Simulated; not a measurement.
# GeTe2Pb (ordered alloy on rocksalt lattice): optics inputs, tried as typed

Which of these optics inputs for GeTe2Pb (ordered alloy on rocksalt lattice) end well? Each is run as it stands.

Computed with an electronic-structure code (plane waves, PAW; the settings change from run to run, as each input shows, unless a step's input says otherwise).

### Step 1. The structure to begin with

Symmetry: P4/mmm, No. 123, tetragonal system. The conventional cell has a = 4.449 Å, b = 4.449 Å, c = 6.301 Å, α = 90.00°, β = 90.00°, γ = 90.00°. Around Ge (site symmetry 4/mmm) lie 6 Te at 3.15 Å. Around Te (site symmetry 4/mmm) lie 4 Pb at 3.15 Å and 2 Ge at 3.15 Å. Around Pb (site symmetry 4/mmm) lie 6 Te at 3.15 Å. Around Te (site symmetry 4/mmm) lie 4 Ge at 3.15 Å and 2 Pb at 3.15 Å.

Structure file:

```
CELL_PARAMETERS angstrom
4.44874 0.00000 0.00000
0.00000 4.44874 0.00000
0.00000 0.00000 6.30093
ATOMIC_POSITIONS crystal
Ge 0.00000 0.00000 0.00000
Te 0.00000 0.00000 0.50000
Pb 0.50000 0.50000 0.50000
Te 0.50000 0.50000 0.00000
```

The cell was relaxed beforehand with r2SCAN; those runs aren't shown.

### Step 2. Input 1

File input.yaml:

```yaml
crystal:
  lattice:
    - [4.4487436853, 0.0, 0.0]
    - [0.0, 4.4487436853, 0.0]
    - [0.0, 0.0, 6.3009295438]
  atoms:
    - { symbol: Ge, position: [0.0, 0.0, 0.0] }
    - { symbol: Te, position: [0.0, 0.0, 0.5] }
    - { symbol: Pb, position: [0.5, 0.5, 0.5] }
    - { symbol: Te, position: [0.5, 0.5, 0.0] }
kpoints:
  mp_grid: { grid: [6, 6, 4] }
hamiltonian:
  xc: r2scan
scf:
  occupations: { method: fixed }
output:
  optics: { e_range: [0, 12], de: 0.05, sigma: 0.1, bands: auto }
```

Launch:

```console
$ dft run input.yaml --threads 4 --pin off --max-ram 3686MiB --backend cpu --events-out ev --progress --plain --runs-dir out
```

Output:

```text
Warning: RAYON_NUM_THREADS=4 ignored (pool sized by the plan → 4); use --threads N
Engine: dft, x86_64-unknown-linux-gnu
Pseudopotentials: kind: paw
Pseudopotential: Ge, paw, valence charge 14, recommended cutoff 500 eV (meta_gga), Ge.paw
Pseudopotential: Te, paw, valence charge 16, recommended cutoff 500 eV (meta_gga), Te.paw
Pseudopotential: Pb, paw, valence charge 14, recommended cutoff 500 eV (meta_gga), Pb.paw
Functional definition: r2SCAN
  parameter k0 = 0.174
  parameter k1 = 0.065
  parameter a1 = 4.9479
  exchange = r2scan_x(k0 = k0, k1 = k1, a1 = a1)
  correlation = r2scan_c
Crystal: 4 atoms, lattice volume = 124.704 Å³
Basis set: ecut = 500 eV, 3179 PW (Γ), exchange–correlation on 144×144×192 points (64 copies of the dense FFT grid, shifted against one another)
Bands: 36, of which v1, the nominal top of the filled ones, is band 30 counted from 1 (29 counted from 0)
Symmetry: 16 space group operations
Space group: P4/mmm (ITA 123), of the structure as read, at distance tolerance 5.0e-5 Å
k-points: 30 of 144
Non-local potential: Ge, projectors of the file, l = 0: 2, l = 1: 2, l = 2: 3, l = 3: 1
Non-local potential: Te, projectors of the file, l = 0: 2, l = 1: 2, l = 2: 2, l = 3: 2
Non-local potential: Pb, projectors of the file, l = 0: 2, l = 1: 2, l = 2: 2, l = 3: 2
PAW form: soft (Blöchl's): semilocal exchange-correlation on the pseudo side does not see the compensation charge
PAW frozen core: Ge, regenerated for the run's functional (the file was generated under x = pbe(κ = 0.804, μ = 0.2195149727645171), c = pbe(β = 0.06672455060314922))
PAW frozen core: Te, regenerated for the run's functional (the file was generated under x = pbe(κ = 0.804, μ = 0.2195149727645171), c = pbe(β = 0.06672455060314922))
PAW frozen core: Pb, regenerated for the run's functional (the file was generated under x = pbe(κ = 0.804, μ = 0.2195149727645171), c = pbe(β = 0.06672455060314922))
PAW one-centre angular grid: Ge, 590 points (default); XC on 160 Gauss nodes
PAW one-centre angular grid: Te, 590 points (default); XC on 160 Gauss nodes
PAW one-centre angular grid: Pb, 590 points (default); XC on 160 Gauss nodes
Initial density: superposition of atomic densities (neutral atoms: chi_scale 0, normalization atom), corrected by the library's trained network
Initial wavefunctions: pseudopotential atomic-orbital guess
Functional: x = r2scan, c = r2scan; τ floored in thin density (d = 2e-4 eV/Å³)
SCF iter   1: F=—  HF=-30214.093831 eV  |F-HF|=—  |Δ(HF+E_count)|=         —  Δρ=4.70e-3  dr2=2.11e-2  dr2_τ=1.61e-3  ethr=1.77e-3  ⟨swp⟩=5.0  Hψ=3798  notcnv=0  defer=109
preconditioner: auto → Resta (q_TF=auto, 2.415 Å⁻¹)  ε∞=3.1  [insulator: Δε(μ)=0.291 eV  Ē_g=12.590 eV  n_scr=28 (ndim 8)  ℏωp=18.2 eV  f_vac=0.011  ε∞_Penn≈3.1]
SCF iter   2: F=—  HF=-30214.102415 eV  |F-HF|=—  |Δ(HF+E_count)|=   8.58e-3  Δρ=1.86e-3  dr2=4.56e-3  dr2_τ=1.07e-4  ethr=3.51e-5  ⟨swp⟩=2.6  Hψ=2002  notcnv=0  defer=118
SCF iter   3: F=—  HF=-30214.102532 eV  |F-HF|=—  |Δ(HF+E_count)|=   1.17e-4  Δρ=7.18e-4  dr2=5.48e-4  dr2_τ=1.88e-5  ethr=7.59e-6  ⟨swp⟩=2.6  Hψ=1563  notcnv=0  defer=118
SCF iter   4: F=—  HF=-30214.102711 eV  |F-HF|=—  |Δ(HF+E_count)|=   1.79e-4  Δρ=2.37e-4  dr2=5.62e-5  dr2_τ=1.78e-6  ethr=9.13e-7  ⟨swp⟩=2.0  Hψ=1641  notcnv=0  defer=115
SCF iter   5: F=—  HF=-30214.102746 eV  |F-HF|=—  |Δ(HF+E_count)|=   3.47e-5  Δρ=5.67e-5  dr2=3.19e-6  dr2_τ=9.42e-8  ethr=9.37e-8  ⟨swp⟩=2.0  Hψ=1629  notcnv=0  defer=78
SCF iter   6: F=—  HF=-30214.102752 eV  |F-HF|=—  |Δ(HF+E_count)|=   6.07e-6  Δρ=9.85e-6  dr2=1.53e-7  dr2_τ=2.40e-9  ethr=5.32e-9  ⟨swp⟩=3.0  Hψ=1929  notcnv=0  defer=57
SCF iter   7: F=—  HF=-30214.102752 eV  |F-HF|=—  |Δ(HF+E_count)|=   7.36e-8  Δρ=3.46e-6  dr2=1.31e-8  dr2_τ=4.01e-10  ethr=2.56e-10  ⟨swp⟩=2.0  Hψ=1929  notcnv=0  defer=57
SCF iter   8: F=—  HF=-30214.102752 eV  |F-HF|=—  |Δ(HF+E_count)|=   5.68e-9  Δρ=8.13e-7  dr2=6.27e-10  dr2_τ=1.04e-11  ethr=2.18e-11  ⟨swp⟩=2.0  Hψ=1929  notcnv=0  defer=57
SCF iter   9: F=—  HF=-30214.102752 eV  |F-HF|=—  |Δ(HF+E_count)|=  5.57e-10  Δρ=1.44e-7  dr2=2.93e-11  dr2_τ=6.25e-13  ethr=1.05e-12  ⟨swp⟩=2.0  Hψ=1479  notcnv=0  defer=57
SCF iter  10: F=-30214.102752 eV  HF=-30214.102752 eV  |F-HF|=7.28e-12  |Δ(HF+E_count)|=  1.82e-11  Δρ=4.62e-8  dr2=4.31e-12  dr2_τ=3.07e-14  ethr=1.00e-12  ⟨swp⟩=9.2  Hψ=4650  notcnv=0
SCF 1 converged in 10 iterations: F = -30214.102752 eV  dr2 = 4.31e-12
NSCF: frozen V_eff on 30 k-points
Optics k sum: 0 of 30 k-points
Optics k sum: 2 of 30 k-points
Optics k sum: 3 of 30 k-points
Optics k sum: 5 of 30 k-points
Optics k sum: 6 of 30 k-points
Optics k sum: 8 of 30 k-points
Optics k sum: 9 of 30 k-points
Optics k sum: 11 of 30 k-points
Optics k sum: 12 of 30 k-points
Optics k sum: 14 of 30 k-points
Optics k sum: 15 of 30 k-points
Optics k sum: 17 of 30 k-points
Optics k sum: 18 of 30 k-points
Optics k sum: 20 of 30 k-points
Optics k sum: 21 of 30 k-points
Optics k sum: 23 of 30 k-points
Optics k sum: 24 of 30 k-points
Optics k sum: 26 of 30 k-points
Optics k sum: 27 of 30 k-points
Optics k sum: 29 of 30 k-points
Optics k sum: 30 of 30 k-points
Optics k sum: 0 of 30 k-points
Optics k sum: 2 of 30 k-points
Optics k sum: 3 of 30 k-points
Optics k sum: 5 of 30 k-points
Optics k sum: 6 of 30 k-points
Optics k sum: 8 of 30 k-points
Optics k sum: 9 of 30 k-points
Optics k sum: 11 of 30 k-points
Optics k sum: 12 of 30 k-points
Optics k sum: 14 of 30 k-points
Optics k sum: 15 of 30 k-points
Optics k sum: 17 of 30 k-points
Optics k sum: 18 of 30 k-points
Optics k sum: 20 of 30 k-points
Optics k sum: 21 of 30 k-points
Optics k sum: 23 of 30 k-points
Optics k sum: 24 of 30 k-points
Optics k sum: 26 of 30 k-points
Optics k sum: 27 of 30 k-points
Optics k sum: 29 of 30 k-points
Optics k sum: 30 of 30 k-points
Optics k sum: 0 of 30 k-points
Optics k sum: 2 of 30 k-points
Optics k sum: 3 of 30 k-points
Optics k sum: 5 of 30 k-points
Optics k sum: 6 of 30 k-points
Optics k sum: 8 of 30 k-points
Optics k sum: 9 of 30 k-points
Optics k sum: 11 of 30 k-points
Optics k sum: 12 of 30 k-points
Optics k sum: 14 of 30 k-points
Optics k sum: 15 of 30 k-points
```

It took 4 min on 4 threads of Intel Xeon Platinum 8559C (Emerald Rapids), shared host.

The run hit its time limit.

### Step 3. Input 2

input.yaml: that of step 2 with these lines changed.

```diff
@@ -13,3 +13,3 @@
 hamiltonian:
-  xc: r2scan
+  xc: lda
 scf:
```

Launch:

```console
$ dft run input.yaml --threads 4 --pin off --max-ram 3686MiB --backend cpu --events-out ev --progress --plain --runs-dir out
```

Output:

```text
Warning: RAYON_NUM_THREADS=4 ignored (pool sized by the plan → 4); use --threads N
Engine: dft, x86_64-unknown-linux-gnu
Pseudopotentials: kind: paw
Pseudopotential: Ge, paw, valence charge 14, recommended cutoff 420 eV (normal), Ge.paw
Pseudopotential: Te, paw, valence charge 16, recommended cutoff 420 eV (normal), Te.paw
Pseudopotential: Pb, paw, valence charge 14, recommended cutoff 420 eV (normal), Pb.paw
Functional definition: SPW92
  exchange = slater_x
  correlation = pw_c
Crystal: 4 atoms, lattice volume = 124.704 Å³
Basis set: ecut = 420 eV, 2477 PW (Γ)
Bands: 36, of which v1, the nominal top of the filled ones, is band 30 counted from 1 (29 counted from 0)
Symmetry: 16 space group operations
Space group: P4/mmm (ITA 123), of the structure as read, at distance tolerance 5.0e-5 Å
k-points: 30 of 144
Non-local potential: Ge, projectors of the file, l = 0: 2, l = 1: 2, l = 2: 3, l = 3: 1
Non-local potential: Te, projectors of the file, l = 0: 2, l = 1: 2, l = 2: 2, l = 3: 2
Non-local potential: Pb, projectors of the file, l = 0: 2, l = 1: 2, l = 2: 2, l = 3: 2
PAW form: soft (Blöchl's): semilocal exchange-correlation on the pseudo side does not see the compensation charge
PAW frozen core: Ge, regenerated for the run's functional, and the local potential with it (the file was generated under x = pbe(κ = 0.804, μ = 0.2195149727645171), c = pbe(β = 0.06672455060314922))
PAW frozen core: Te, regenerated for the run's functional, and the local potential with it (the file was generated under x = pbe(κ = 0.804, μ = 0.2195149727645171), c = pbe(β = 0.06672455060314922))
PAW frozen core: Pb, regenerated for the run's functional, and the local potential with it (the file was generated under x = pbe(κ = 0.804, μ = 0.2195149727645171), c = pbe(β = 0.06672455060314922))
PAW one-centre angular grid: Ge, 590 points (default); XC on 64 Gauss nodes
PAW one-centre angular grid: Te, 590 points (default); XC on 64 Gauss nodes
PAW one-centre angular grid: Pb, 590 points (default); XC on 64 Gauss nodes
Initial density: superposition of atomic densities (neutral atoms: chi_scale 0, normalization atom), corrected by the library's trained network
Initial wavefunctions: pseudopotential atomic-orbital guess
Functional: x = slater, c = lda
SCF iter   1: F=—  HF=-29472.986472 eV  |F-HF|=—  |Δ(HF+E_count)|=         —  Δρ=4.21e-3  dr2=1.37e-2  ethr=1.77e-3  ⟨swp⟩=5.1  Hψ=3727  notcnv=0  defer=103
preconditioner: auto → Resta (q_TF=auto, 2.415 Å⁻¹)  ε∞=3.3  [insulator: Δε(μ)=0.236 eV  Ē_g=11.884 eV  n_scr=28 (ndim 8)  ℏωp=18.2 eV  f_vac=0.011  ε∞_Penn≈3.3]
SCF iter   2: F=—  HF=-29472.979343 eV  |F-HF|=—  |Δ(HF+E_count)|=   7.13e-3  Δρ=2.17e-3  dr2=3.64e-3  ethr=2.29e-5  ⟨swp⟩=2.4  Hψ=1874  notcnv=0  defer=118
SCF iter   3: F=—  HF=-29472.978223 eV  |F-HF|=—  |Δ(HF+E_count)|=   1.12e-3  Δρ=3.35e-4  dr2=1.45e-4  ethr=6.07e-6  ⟨swp⟩=2.2  Hψ=1820  notcnv=0  defer=118
SCF iter   4: F=—  HF=-29472.978158 eV  |F-HF|=—  |Δ(HF+E_count)|=   6.58e-5  Δρ=1.25e-4  dr2=2.52e-5  ethr=2.41e-7  ⟨swp⟩=2.0  Hψ=1765  notcnv=0  defer=108
SCF iter   5: F=—  HF=-29472.978150 eV  |F-HF|=—  |Δ(HF+E_count)|=   7.38e-6  Δρ=4.56e-5  dr2=2.87e-6  ethr=4.20e-8  ⟨swp⟩=2.0  Hψ=1629  notcnv=0  defer=73
SCF iter   6: F=—  HF=-29472.978146 eV  |F-HF|=—  |Δ(HF+E_count)|=   4.06e-6  Δρ=1.12e-5  dr2=1.63e-7  ethr=4.79e-9  ⟨swp⟩=2.4  Hψ=1610  notcnv=0  defer=63
SCF iter   7: F=—  HF=-29472.978146 eV  |F-HF|=—  |Δ(HF+E_count)|=   7.81e-9  Δρ=3.80e-6  dr2=1.73e-8  ethr=2.72e-10  ⟨swp⟩=2.0  Hψ=1928  notcnv=0  defer=63
SCF iter   8: F=—  HF=-29472.978146 eV  |F-HF|=—  |Δ(HF+E_count)|=   2.73e-9  Δρ=7.82e-7  dr2=8.79e-10  ethr=2.88e-11  ⟨swp⟩=2.0  Hψ=1928  notcnv=0  defer=63
SCF iter   9: F=—  HF=-29472.978146 eV  |F-HF|=—  |Δ(HF+E_count)|=  1.02e-10  Δρ=1.73e-7  dr2=4.46e-11  ethr=1.46e-12  ⟨swp⟩=2.0  Hψ=1615  notcnv=0  defer=63
SCF iter  10: F=-29472.978146 eV  HF=-29472.978146 eV  |F-HF|=3.64e-12  |Δ(HF+E_count)|=  7.28e-12  Δρ=2.59e-8  dr2=9.57e-13  ethr=1.00e-12  ⟨swp⟩=9.5  Hψ=4826  notcnv=0
SCF 1 converged in 10 iterations: F = -29472.978146 eV  dr2 = 9.57e-13
NSCF: frozen V_eff on 30 k-points
Optics k sum: 0 of 30 k-points
Optics k sum: 2 of 30 k-points
Optics k sum: 3 of 30 k-points
Optics k sum: 5 of 30 k-points
Optics k sum: 6 of 30 k-points
Optics k sum: 8 of 30 k-points
Optics k sum: 9 of 30 k-points
Optics k sum: 11 of 30 k-points
Optics k sum: 12 of 30 k-points
Optics k sum: 14 of 30 k-points
Optics k sum: 15 of 30 k-points
Optics k sum: 17 of 30 k-points
Optics k sum: 18 of 30 k-points
Optics k sum: 20 of 30 k-points
Optics k sum: 21 of 30 k-points
Optics k sum: 23 of 30 k-points
Optics k sum: 24 of 30 k-points
Optics k sum: 26 of 30 k-points
Optics k sum: 27 of 30 k-points
Optics k sum: 29 of 30 k-points
Optics k sum: 30 of 30 k-points
Optics k sum: 0 of 30 k-points
Optics k sum: 2 of 30 k-points
Optics k sum: 3 of 30 k-points
Optics k sum: 5 of 30 k-points
Optics k sum: 6 of 30 k-points
Optics k sum: 8 of 30 k-points
Optics k sum: 9 of 30 k-points
Optics k sum: 11 of 30 k-points
Optics k sum: 12 of 30 k-points
Optics k sum: 14 of 30 k-points
Optics k sum: 15 of 30 k-points
Optics k sum: 17 of 30 k-points
Optics k sum: 18 of 30 k-points
Optics k sum: 20 of 30 k-points
Optics k sum: 21 of 30 k-points
Optics k sum: 23 of 30 k-points
Optics k sum: 24 of 30 k-points
Optics k sum: 26 of 30 k-points
Optics k sum: 27 of 30 k-points
Optics k sum: 29 of 30 k-points
Optics k sum: 30 of 30 k-points
Optics k sum: 0 of 30 k-points
WARN: the run was ended behind the SCF: a stop after 1 completed k-points of the optical sum inside the mesh's cells. The result of record stands; what else was asked for is given out only as far as it was finished by then, or is formed of that. The run will not end as completed
SCF converged after 10 iterations
Free energy (F): -29472.978146 eV
Harris-Foulkes:  -29472.978146 eV  (|F-HF|=3.64e-12)
Internal energy: -29472.978146 eV  (E = F + TS)
E sigma→0 (E₀):  -29472.978146 eV
Fermi energy:    8.408762 eV
--- Per-component energies (eV) ---
  E_band       = -749.587381
  E_kinetic    = 759.976825
  E_local      = -6024.656647  (includes V_loc(G=0)·N_el)
  E_nonlocal   = 160.360000
  E_hartree    = 3083.869815
  E_xc         = -541.216770
  E_vxc        = -407.011829  (∫ρ·V_xc dr)
  E_paw        = -21056.945533  (= ΣΔE_a)
  E_vpaw       = -1405.995423  (= ΣTr[D̂ρ^β])
  E_aug_tail   = 0.000086  (compensation charges beyond the density's cutoff)
  E_ewald      = -5857.553857
  E_core_change = 3.187935  (= ΣΔE_core)
  E_smearing   = -0.000000  (= −TS)
  E_closure    = -0.000000  (closes the sum)
  Σ components = -29472.978146   (vs F -29472.978146, Δ=0.00e0)
--- Band table (eV; the first three rows and the last of 30) ---
  k-point 0: bands = ["-28.1137", "-28.1120", "-28.1101", "-28.1050", "-28.1050", "-28.0345", "-28.0294", "-28.0271", "-28.0271", "-28.0212", "-16.7981", "-16.7969", "-16.7957", "-16.7946", "-16.7946", "-8.4593", "-8.4001", "-8.3955", "-8.3704", "-8.3704", "-4.1308", "-2.3699", "0.9374", "2.7177", "3.4208", "5.2282", "5.2282", "6.7973", "6.7973", "6.8133", "11.3487", "11.7060", "11.7060", "11.7228", "13.6649", "13.6649"]
  k-point 1: bands = ["-28.1137", "-28.1120", "-28.1100", "-28.1050", "-28.1050", "-28.0345", "-28.0294", "-28.0271", "-28.0271", "-28.0212", "-16.7981", "-16.7969", "-16.7957", "-16.7946", "-16.7946", "-8.4551", "-8.4001", "-8.3955", "-8.3708", "-8.3708", "-3.9488", "-2.7195", "0.9666", "2.1793", "4.4284", "5.4114", "5.4114", "6.5046", "6.5046", "7.6925", "9.9534", "11.5533", "11.7928", "11.7928", "13.1599", "13.3343"]
  k-point 2: bands = ["-28.1137", "-28.1120", "-28.1099", "-28.1050", "-28.1050", "-28.0344", "-28.0294", "-28.0271", "-28.0271", "-28.0212", "-16.7982", "-16.7969", "-16.7957", "-16.7946", "-16.7946", "-8.4510", "-8.4001", "-8.3955", "-8.3712", "-8.3712", "-3.5392", "-3.2856", "1.3735", "1.4041", "5.8653", "5.8653", "5.9483", "5.9483", "6.5386", "6.7036", "10.2615", "10.9902", "11.9524", "11.9524", "12.0674", "12.2847"]
  k-point 29: bands = ["-28.1142", "-28.1106", "-28.1094", "-28.1052", "-28.1052", "-28.0339", "-28.0299", "-28.0273", "-28.0273", "-28.0197", "-16.7988", "-16.7970", "-16.7949", "-16.7949", "-16.7938", "-8.4781", "-8.4141", "-8.3785", "-8.3785", "-8.3518", "-2.2877", "-2.1305", "0.0239", "0.3575", "4.0585", "4.0585", "4.2608", "4.2608", "7.6979", "7.9999", "9.0775", "9.9366", "13.2880", "13.2880", "13.5615", "13.5615"]
Error: SIGTERM received: cancelled by the caller after 1 completed k-points of the optical sum inside the mesh's cells, in an analysis behind the self-consistent cycle: that cycle's result was reported, and what else the deck asks for behind it is given out only as far as it was finished by then, or is formed of that: a resume of the run directory makes the rest
```

Wall time 3.9 min (4 threads of Intel Xeon Platinum 8559C (Emerald Rapids), shared host).

The run hit its time limit.

### Step 4. How the runs ended

```tsv
input	settings	ended	time
1	r2SCAN, 6×6×4, gaussian width 0.1 eV, scissors 0 eV	out of time	4 min
2	LDA, 6×6×4, gaussian width 0.1 eV, scissors 0 eV	out of time	3.9 min
```

2 out of time. No run passed without a fault or warning, so no result is quoted.
